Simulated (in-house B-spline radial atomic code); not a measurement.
**At⁵⁺: density, ELF and screening along the radius**

Aim: the shell structure of At⁵⁺ in the radial density, the electron localisation function and the screened nuclear charge, under several settings.

Program: in-house B-spline radial atomic code version 1. Level of theory: several methods, spin-polarised, as named in each step; spherical all-electron atom at the radial basis limit. These are calculated values, not measurements, unless marked.

### 1 What is computed

```
element       : astatine (Z = 85)
charge        : +5
electrons     : 80
configuration : [Xe] 4f14 5d10 6s2
nucleus       : point (non-relativistic runs) or finite (X2C runs)
```

Outer shells as boxes (Hund's rule):

[Xe] 4f14 5d10 6s2
```
[Xe] core
4f [↑↓][↑↓][↑↓][↑↓][↑↓][↑↓][↑↓]
5d [↑↓][↑↓][↑↓][↑↓][↑↓]
6s [↑↓]
```

Where spins are not typed, each open shell is filled with up spins first.

### 2 PBE0, X2C, [Xe] 4f14 5d10 6s2

Settings, as recorded:

```ini
Z = 85
electrons = 80.0
configuration = [Xe] 4f14 5d10 6s2
hamiltonian = x2c
method = pbe0
spin_polarised = True
nucleus = fermi
rms_radius = 5.539118752509976
mass_number = 210
atomic_mass = 209.987147423
speed_of_light = 137.035999084
```

Command:

```console
python run_scf.py task.json out
```

The settings of every run stand in task.json; they run in order.

Main fields of the result record, rounded:

```text
{
  "status": "converged",
  "scf [iteration, energy, orbital gradient]": [
    [1, -22862.8988114, 1.0],
    [2, -22867.2234125, 0.243],
    [3, -22868.3152646, 0.0603],
    [4, -22868.3795429, 0.0181],
    [5, -22868.3861361, 0.00695],
    [6, -22868.3871574, 0.000565],
    [7, -22868.3871607, 0.000253],
    [8, -22868.3871621, 1.66e-05],
    [9, -22868.3871621, 1.53e-06],
    [10, -22868.3871621, 4.17e-08]
  ],
  "energy [hartree]": {"total": -22868.3871621, "kinetic": 26996.8321476, "nuclear": -58045.7425142, "coulomb": 8599.77955787, "exact_exchange": -103.293491746, "xc": -315.962861652},
  "orbitals [hartree, bohr; up spins, the down spins are equal]": [
    ["name", "occ", "eps", "<r>", "<r^2>", "<1/r>", "r_max"],
    ["1s up", 1.0, -3518.5043, 0.014396, 0.00029556, 121.2, 0.0082675],
    ["2s up", 1.0, -640.93084, 0.063362, 0.0048246, 28.697, 0.054116],
    ["2p up", 3.0, -548.72712, 0.058101, 0.0041492, 22.303, 0.044797],
    ["3s up", 1.0, -158.66162, 0.16523, 0.031389, 10.235, 0.1534],
    ["3p up", 3.0, -132.25688, 0.16742, 0.032631, 8.5611, 0.15369],
    ["3d up", 5.0, -105.05266, 0.15277, 0.027315, 7.8445, 0.12559],
    ["4s up", 1.0, -39.315716, 0.36317, 0.14899, 4.2804, 0.34402],
    ["4p up", 3.0, -30.574006, 0.3869, 0.1702, 3.6732, 0.36289],
    ["4d up", 5.0, -20.403865, 0.40613, 0.19022, 3.2662, 0.36884],
    ["5s up", 1.0, -9.097653, 0.791, 0.70001, 1.789, 0.73818],
    ["5p up", 3.0, -6.5325706, 0.89235, 0.89506, 1.5108, 0.81847],
    ["4f up", 7.0, -9.4466608, 0.41749, 0.20672, 2.8829, 0.32798],
    ["5d up", 5.0, -3.5459639, 1.1012, 1.382, 1.1882, 0.96228],
    ["6s up", 1.0, -2.5695159, 1.7813, 3.5277, 0.73908, 1.6473]
  ],
  "sum_r [bohr^k]": {"-1": 713.5145, "1": 37.83175, "2": 34.32799},
  "radius_at_0.001 [bohr]": 3.126,
  "radius_enclosing_fraction [bohr]": {"0.5": 0.3374, "0.9": 1.102, "0.99": 2.059},
  "slater [hartree]": {
    "F0(5d up,5d up)": 0.81741,
    "F2(5d up,5d up)": 0.43341,
    "F4(5d up,5d up)": 0.29274,
    "F0(5d up,5d down)": 0.81741,
    "F2(5d up,5d down)": 0.43341,
    "F4(5d up,5d down)": 0.29274,
    "F0(5d up,6s up)": 0.58927,
    "G2(5d up,6s up)": 0.11618,
    "F0(5d up,6s down)": 0.58927,
    "F0(5d down,5d down)": 0.81741,
    "F2(5d down,5d down)": 0.43341,
    "F4(5d down,5d down)": 0.29274,
    "F0(5d down,6s up)": 0.58927,
    "F0(5d down,6s down)": 0.58927,
    "G2(5d down,6s down)": 0.11618,
    "F0(6s up,6s up)": 0.50436,
    "F0(6s up,6s down)": 0.50436,
    "F0(6s down,6s down)": 0.50436
  }
}
```

Run time: 0.61 s. Hardware: 1 thread, shared host.

radius_at_0.001 is where the density falls to 0.001 electrons per bohr³.

Fields along the radius, from the same record (one point in 2):

| r (bohr) | 4πr²n (1/bohr) | ELF | screened charge r·V (e) | reduced gradient s |
| --- | --- | --- | --- | --- |
| 0.00317 | 80.04 | 0.9983 | 82.85 | 0.7059 |
| 0.00489 | 107.6 | 0.9945 | 81.79 | 0.6816 |
| 0.00754 | 125.1 | 0.9725 | 80.28 | 0.7118 |
| 0.0116 | 120.9 | 0.8097 | 78.18 | 0.7666 |
| 0.0179 | 105.7 | 0.3747 | 75.24 | 0.6527 |
| 0.0277 | 122.1 | 0.4323 | 71.14 | 0.3123 |
| 0.0427 | 161.2 | 0.7367 | 65.69 | 0.3448 |
| 0.0658 | 140.6 | 0.5046 | 58.84 | 0.4800 |
| 0.102 | 137.2 | 0.4628 | 50.34 | 0.2103 |
| 0.157 | 140.7 | 0.6821 | 40.76 | 0.4026 |
| 0.242 | 88.83 | 0.3095 | 30.79 | 0.2425 |
| 0.373 | 100.7 | 0.7183 | 20.94 | 0.3242 |
| 0.575 | 40.78 | 0.3260 | 13.67 | 0.5411 |
| 0.887 | 26.46 | 0.6586 | 8.546 | 0.4011 |
| 1.37 | 10.09 | 0.4884 | 5.849 | 0.8154 |
| 2.11 | 1.799 | 0.3391 | 5.094 | 1.695 |
| 3.25 | 0.08522 | 0.1927 | 5.002 | 6.718 |
| 5.02 | 0.0002454 | 0.005974 | 5.000 | 69.43 |

### 3 AM05, X2C, [Xe] 4f14 5d10 6s2

Changes to the settings of step 2:

```diff
@@ -4,3 +4,3 @@
 hamiltonian = x2c
-method = pbe0
+method = am05
 spin_polarised = True
```

From the record:

```text
{
  "status": "converged",
  "scf [iteration, energy, orbital gradient]": [
    [1, -22850.5950002, 0.999],
    [2, -22854.5982233, 0.271],
    [3, -22855.9861626, 0.0613],
    [4, -22856.0606402, 0.018],
    [5, -22856.0667939, 0.00785],
    [6, -22856.0681248, 0.00089],
    [7, -22856.068134, 0.000253],
    [8, -22856.0681356, 1.09e-05],
    [9, -22856.0681356, 6.42e-07]
  ],
  "energy [hartree]": {"total": -22856.0681356, "kinetic": 26974.6472029, "nuclear": -58021.8687333, "coulomb": 8597.93546613, "xc": -406.782071377},
  "orbitals [hartree, bohr; up spins, the down spins are equal]": [
    ["name", "occ", "eps", "<r>"],
    ["1s up", 1.0, -3508.3891, 0.014408],
    ["2s up", 1.0, -637.63923, 0.063413],
    ["2p up", 3.0, -546.1808, 0.058114],
    ["3s up", 1.0, -157.14106, 0.16543],
    ["3p up", 3.0, -131.03839, 0.16754],
    ["3d up", 5.0, -104.11564, 0.15279],
    ["4s up", 1.0, -38.536113, 0.36351],
    ["4p up", 3.0, -29.924478, 0.38743],
    ["4d up", 5.0, -19.926142, 0.40668],
    ["5s up", 1.0, -8.8376314, 0.78876],
    ["5p up", 3.0, -6.3248556, 0.89067],
    ["4f up", 7.0, -9.1718437, 0.41786],
    ["5d up", 5.0, -3.4410288, 1.1032],
    ["6s up", 1.0, -2.5314028, 1.7715]
  ],
  "sum_r [bohr^k]": {"-1": 713.1849, "1": 37.83338, "2": 34.30218}
}
```

Wall time 0.36 s (1 thread, shared host).

Fields along the radius, from the same record (one point in 4):

| r (bohr) | 4πr²n (1/bohr) | ELF | screened charge r·V (e) | reduced gradient s |
| --- | --- | --- | --- | --- |
| 0.00316 | 79.71 | 0.9983 | 82.86 | 0.7063 |
| 0.00753 | 125.0 | 0.9726 | 80.28 | 0.7114 |
| 0.0179 | 105.8 | 0.3754 | 75.25 | 0.6526 |
| 0.0426 | 161.0 | 0.7357 | 65.72 | 0.3437 |
| 0.101 | 136.3 | 0.4524 | 50.55 | 0.2138 |
| 0.241 | 88.93 | 0.3082 | 30.89 | 0.2485 |
| 0.572 | 41.40 | 0.3318 | 13.75 | 0.5417 |
| 1.36 | 10.36 | 0.4947 | 5.873 | 0.8014 |
| 3.24 | 0.08341 | 0.1696 | 5.002 | 6.823 |

### 4 r2SCAN, non-rel., [Xe] 4f14 5d10 6s1 6f1

Settings, as recorded:

```ini
Z = 85
electrons = 80.0
configuration = [Xe] 4f14 5d10 6s1 6f1
hamiltonian = nr
method = r2scan
spin_polarised = True
```

From the record:

```text
{
  "status": "converged",
  "scf [iteration, energy, orbital gradient]": [
    [1, -21264.620394, 0.182],
    [2, -21264.6336877, 0.00314],
    [3, -21264.633713, 0.00123],
    [4, -21264.6337158, 0.000563],
    [5, -21264.6337167, 3.93e-05],
    [6, -21264.6337168, 1.32e-05],
    [7, -21264.6337168, 3.96e-06],
    [8, -21264.6337168, 7.51e-07]
  ],
  "energy [hartree]": {"total": -21264.6337168, "kinetic": 21260.0748589, "nuclear": -50377.043658, "coulomb": 8235.20437407, "xc": -382.869291808},
  "orbitals [hartree, bohr; first row names the columns]": [
    ["name", "occ", "eps", "<r>"],
    ["1s up", 1.0, -3135.0229, 0.017803],
    ["1s down", 1.0, -3135.0215, 0.017803],
    ["2s up", 1.0, -535.95696, 0.07474],
    ["2s down", 1.0, -535.95667, 0.07474],
    ["2p up", 3.0, -516.7475, 0.063108],
    ["2p down", 3.0, -516.74696, 0.063108],
    ["3s up", 1.0, -132.07898, 0.18725],
    ["3s down", 1.0, -132.07733, 0.18725],
    ["3p up", 3.0, -122.87913, 0.17806],
    ["3p down", 3.0, -122.87745, 0.17806],
    ["3d up", 5.0, -105.7314, 0.15499],
    ["3d down", 5.0, -105.73011, 0.15499],
    ["4s up", 1.0, -32.511088, 0.40573],
    ["4s down", 1.0, -32.508772, 0.40572],
    ["4p up", 3.0, -28.375476, 0.40746],
    ["4p down", 3.0, -28.373005, 0.40745],
    ["4d up", 5.0, -20.732937, 0.40907],
    ["4d down", 5.0, -20.730247, 0.40904],
    ["5s up", 1.0, -7.7675211, 0.88047],
    ["5s down", 1.0, -7.7585175, 0.88006],
    ["5p up", 3.0, -6.3015748, 0.93219],
    ["5p down", 3.0, -6.2914076, 0.93091],
    ["4f up", 7.0, -10.335894, 0.40941],
    ["4f down", 7.0, -10.332746, 0.40934],
    ["5d up", 5.0, -3.8364486, 1.0866],
    ["5d down", 5.0, -3.8175912, 1.0797],
    ["6s up", 1.0, -2.4370781, 1.9245],
    ["6f up", 1.0, -0.80414882, 4.0974]
  ],
  "sum_r [bohr^k]": {"-1": 592.6711, "1": 40.83777, "2": 50.86291}
}
```

Run time: 0.4 s. Hardware: 1 thread, shared host.

Meta-GGA runs start from a PBE run whose iterations are not counted.

The record's radial tables, every 4th point:

| r (bohr) | 4πr²n (1/bohr) | ELF | screened charge r·V (e) | reduced gradient s | 4πr²(n↑−n↓) |
| --- | --- | --- | --- | --- | --- |
| 0.00392 | 43.88 | 0.9977 | 82.72 | 0.4478 | 0.005558 |
| 0.0100 | 104.1 | 0.9643 | 79.50 | 0.5973 | 0.009890 |
| 0.0256 | 102.5 | 0.3318 | 72.69 | 0.4778 | 0.0004012 |
| 0.0653 | 149.4 | 0.6205 | 59.70 | 0.4284 | 0.008635 |
| 0.167 | 136.0 | 0.6613 | 39.92 | 0.3912 | 0.04786 |
| 0.426 | 86.73 | 0.7033 | 18.79 | 0.4294 | 0.01056 |
| 1.09 | 20.13 | 0.7222 | 7.310 | 0.5721 | 0.1029 |
| 2.78 | 0.3362 | 0.008298 | 5.316 | 1.868 | 0.3009 |
| 7.10 | 0.02776 | 0.002260 | 5.002 | 7.450 | 0.02776 |

### 5 LDA (VWN5), non-rel., [Xe] 4f14 5d9 6s2 7f1

Settings, as recorded:

```ini
Z = 85
electrons = 80.0
configuration = [Xe] 4f14 5d9 6s2 7f1
hamiltonian = nr
method = lda,vwn
spin_polarised = True
```

From the record:

```text
{
  "status": "converged",
  "scf [iteration, energy, orbital gradient]": [
    [1, -21241.1439881, 0.899],
    [2, -21246.9210066, 0.548],
    [3, -21252.9698542, 0.0817],
    [4, -21253.0774762, 0.0235],
    [5, -21253.0876841, 0.00892],
    [6, -21253.0891173, 0.000847],
    [7, -21253.089124, 0.000391],
    [8, -21253.0891273, 1.81e-05],
    [9, -21253.0891273, 9.75e-07],
    [10, -21253.0891273, 3.55e-07]
  ],
  "energy [hartree]": {"total": -21253.0891273, "kinetic": 21246.6754261, "nuclear": -50334.4602033, "coulomb": 8207.07161412, "xc": -372.375964184},
  "orbitals [hartree, bohr; first row names the columns]": [
    ["name", "occ", "eps", "<r>"],
    ["1s up", 1.0, -3130.009, 0.01781],
    ["1s down", 1.0, -3130.0087, 0.017809],
    ["2s up", 1.0, -534.42824, 0.074774],
    ["2s down", 1.0, -534.42253, 0.074774],
    ["2p up", 3.0, -515.6564, 0.063105],
    ["2p down", 3.0, -515.65175, 0.063105],
    ["3s up", 1.0, -131.62643, 0.1875],
    ["3s down", 1.0, -131.62285, 0.1875],
    ["3p up", 3.0, -122.58699, 0.17817],
    ["3p down", 3.0, -122.58352, 0.17817],
    ["3d up", 5.0, -105.65565, 0.15495],
    ["3d down", 5.0, -105.65122, 0.15495],
    ["4s up", 1.0, -32.384888, 0.40691],
    ["4s down", 1.0, -32.379436, 0.40689],
    ["4p up", 3.0, -28.353669, 0.4083],
    ["4p down", 3.0, -28.347898, 0.40827],
    ["4d up", 5.0, -20.87071, 0.40936],
    ["4d down", 5.0, -20.86406, 0.4093],
    ["5s up", 1.0, -7.9669852, 0.8742],
    ["5s down", 1.0, -7.9369791, 0.87397],
    ["5p up", 3.0, -6.5270108, 0.92399],
    ["5p down", 3.0, -6.4964987, 0.92394],
    ["4f up", 7.0, -10.637868, 0.40914],
    ["4f down", 7.0, -10.630432, 0.40897],
    ["5d up", 5.0, -4.0939283, 1.0705],
    ["5d down", 4.0, -4.0640291, 1.0716],
    ["6s up", 1.0, -2.6181073, 1.8791],
    ["6s down", 1.0, -2.6044006, 1.8811],
    ["7f up", 1.0, -0.57307622, 6.3649]
  ],
  "sum_r [bohr^k]": {"-1": 592.1701, "1": 43.69668, "2": 79.58742}
}
```

It took 0.26 s on 1 thread, shared host.

The record's radial tables, every 4th point:

| r (bohr) | 4πr²n (1/bohr) | ELF | screened charge r·V (e) | reduced gradient s | 4πr²(n↑−n↓) |
| --- | --- | --- | --- | --- | --- |
| 0.00439 | 50.77 | 0.9971 | 82.45 | 0.4591 | -0.00005 |
| 0.0116 | 108.5 | 0.9316 | 78.73 | 0.6319 | -0.00009 |
| 0.0308 | 111.8 | 0.3824 | 70.70 | 0.3331 | 0.006958 |
| 0.0818 | 133.6 | 0.4211 | 55.56 | 0.4057 | 0.1532 |
| 0.217 | 97.83 | 0.3567 | 33.92 | 0.4180 | 0.09362 |
| 0.575 | 40.36 | 0.3188 | 14.29 | 0.5935 | 0.1494 |
| 1.52 | 6.443 | 0.3337 | 6.263 | 1.010 | 0.4305 |
| 4.04 | 0.02730 | 0.0007387 | 5.344 | 15.76 | 0.01756 |
| 10.7 | 0.01658 | 0.001966 | 5.001 | 9.373 | 0.01658 |

### 6 PBE, X2C, [Xe] 4f14 5d10 6s1 7d1

Settings, as recorded:

```ini
Z = 85
electrons = 80.0
configuration = [Xe] 4f14 5d10 6s1 7d1
hamiltonian = x2c
method = pbe,pbe
spin_polarised = True
nucleus = fermi
rms_radius = 5.539118752509976
mass_number = 210
atomic_mass = 209.987147423
speed_of_light = 137.035999084
```

From the record:

```text
{
  "status": "converged",
  "scf [iteration, energy, orbital gradient]": [
    [1, -22861.2355592, 0.988],
    [2, -22865.5884575, 0.264],
    [3, -22866.8067529, 0.0647],
    [4, -22866.8766189, 0.0195],
    [5, -22866.8832768, 0.00793],
    [6, -22866.884491, 0.000701],
    [7, -22866.8844962, 0.000237],
    [8, -22866.8844974, 2.64e-05],
    [9, -22866.8844974, 1.65e-06],
    [10, -22866.8844974, 4.3e-07]
  ],
  "energy [hartree]": {"total": -22866.8844974, "kinetic": 26997.1592521, "nuclear": -58019.3525544, "coulomb": 8574.57405305, "xc": -419.265248143},
  "orbitals [hartree, bohr; first row names the columns]": [
    ["name", "occ", "eps", "<r>"],
    ["1s up", 1.0, -3511.6826, 0.014397],
    ["1s down", 1.0, -3511.68, 0.014397],
    ["2s up", 1.0, -638.41369, 0.063374],
    ["2s down", 1.0, -638.4123, 0.063374],
    ["2p up", 3.0, -546.66296, 0.058097],
    ["2p down", 3.0, -546.66173, 0.058097],
    ["3s up", 1.0, -157.57658, 0.16531],
    ["3s down", 1.0, -157.57531, 0.16531],
    ["3p up", 3.0, -131.39056, 0.16746],
    ["3p down", 3.0, -131.3893, 0.16746],
    ["3d up", 5.0, -104.42736, 0.15275],
    ["3d down", 5.0, -104.42612, 0.15275],
    ["4s up", 1.0, -38.903698, 0.36326],
    ["4s down", 1.0, -38.901663, 0.36325],
    ["4p up", 3.0, -30.266717, 0.38717],
    ["4p down", 3.0, -30.264494, 0.38715],
    ["4d up", 5.0, -20.244324, 0.40647],
    ["4d down", 5.0, -20.241744, 0.40644],
    ["5s up", 1.0, -9.1396828, 0.78888],
    ["5s down", 1.0, -9.1338393, 0.78855],
    ["5p up", 3.0, -6.6268167, 0.89016],
    ["5p down", 3.0, -6.6187709, 0.8889],
    ["4f up", 7.0, -9.472789, 0.41778],
    ["4f down", 7.0, -9.4699813, 0.41772],
    ["5d up", 5.0, -3.7348285, 1.0973],
    ["5d down", 5.0, -3.7167873, 1.0921],
    ["6s up", 1.0, -2.774793, 1.7415],
    ["7d up", 1.0, -0.8233569, 4.7579]
  ],
  "sum_r [bohr^k]": {"-1": 713.2119, "1": 40.69047, "2": 55.59609}
}
```

Wall time 0.39 s (1 thread, shared host).

The record's radial tables, every 4th point:

| r (bohr) | 4πr²n (1/bohr) | ELF | screened charge r·V (e) | reduced gradient s | 4πr²(n↑−n↓) |
| --- | --- | --- | --- | --- | --- |
| 0.00407 | 96.32 | 0.9968 | 82.29 | 0.6853 | 0.01564 |
| 0.0105 | 123.8 | 0.8774 | 78.73 | 0.7571 | 0.009184 |
| 0.0273 | 120.8 | 0.4206 | 71.31 | 0.3189 | 0.01208 |
| 0.0705 | 134.4 | 0.4322 | 57.64 | 0.4621 | 0.001685 |
| 0.182 | 115.7 | 0.5158 | 37.46 | 0.4804 | -0.002047 |
| 0.472 | 66.38 | 0.5546 | 16.79 | 0.5324 | 0.05270 |
| 1.22 | 13.92 | 0.5888 | 6.690 | 0.7343 | 0.4165 |
| 3.16 | 0.05132 | 0.00003 | 5.322 | 5.311 | 0.04272 |
| 8.16 | 0.01711 | 0.005690 | 5.001 | 9.650 | 0.01711 |

### 7 The runs side by side

| run | total energy (hartree) | highest level (eV) | radius holding 50 / 90 / 99 % (bohr) | radius at n = 0.001 (bohr) | ELF minima on the full grid (bohr) |
| --- | --- | --- | --- | --- | --- |
| PBE0, X2C, [Xe] 4f14 5d10 6s2 | -22868.3872 | -69.920 | 0.337 / 1.10 / 2.06 | 3.13 | 0.022, 0.082, 0.24, 0.57 |
| AM05, X2C, [Xe] 4f14 5d10 6s2 | -22856.0681 | -68.883 | 0.337 / 1.10 / 2.05 | 3.11 | 0.022, 0.082, 0.24, 0.57 |
| r2SCAN, non-rel., [Xe] 4f14 5d10 6s1 6f1 | -21264.6337 | -21.882 | 0.344 / 1.12 / 3.27 | 4.75 | 0.026, 0.083, 0.27, 0.68, 2.8 |
| LDA (VWN5), non-rel., [Xe] 4f14 5d9 6s2 7f1 | -21253.0891 | -15.594 | 0.344 / 1.14 / 4.66 | 3.45 | 0.024, 0.10, 0.22, 0.57, 4.0 |
| PBE, X2C, [Xe] 4f14 5d10 6s1 7d1 | -22866.8845 | -22.405 | 0.337 / 1.10 / 3.86 | 5.14 | 0.021, 0.089, 0.23, 0.60, 3.2 |

In the first run ELF has 4 minima on the grid, which mark the borders between shells. On the record's full grid the screened charge (r times the electrostatic potential) falls from 84.8 near the nucleus to 5.00 at 6.2 bohr; far out it tends to the net charge, 5. The radius that holds 99 % of the electrons runs from 2.05 bohr (AM05, X2C, [Xe] 4f14 5d10 6s2) to 4.66 bohr (LDA (VWN5), non-rel., [Xe] 4f14 5d9 6s2 7f1). The grid is coarse (about 24 % a step), so the places of minima are rough. For X2C runs ELF uses the non-relativistic kinetic energy density, and the fields carry no picture-change correction.
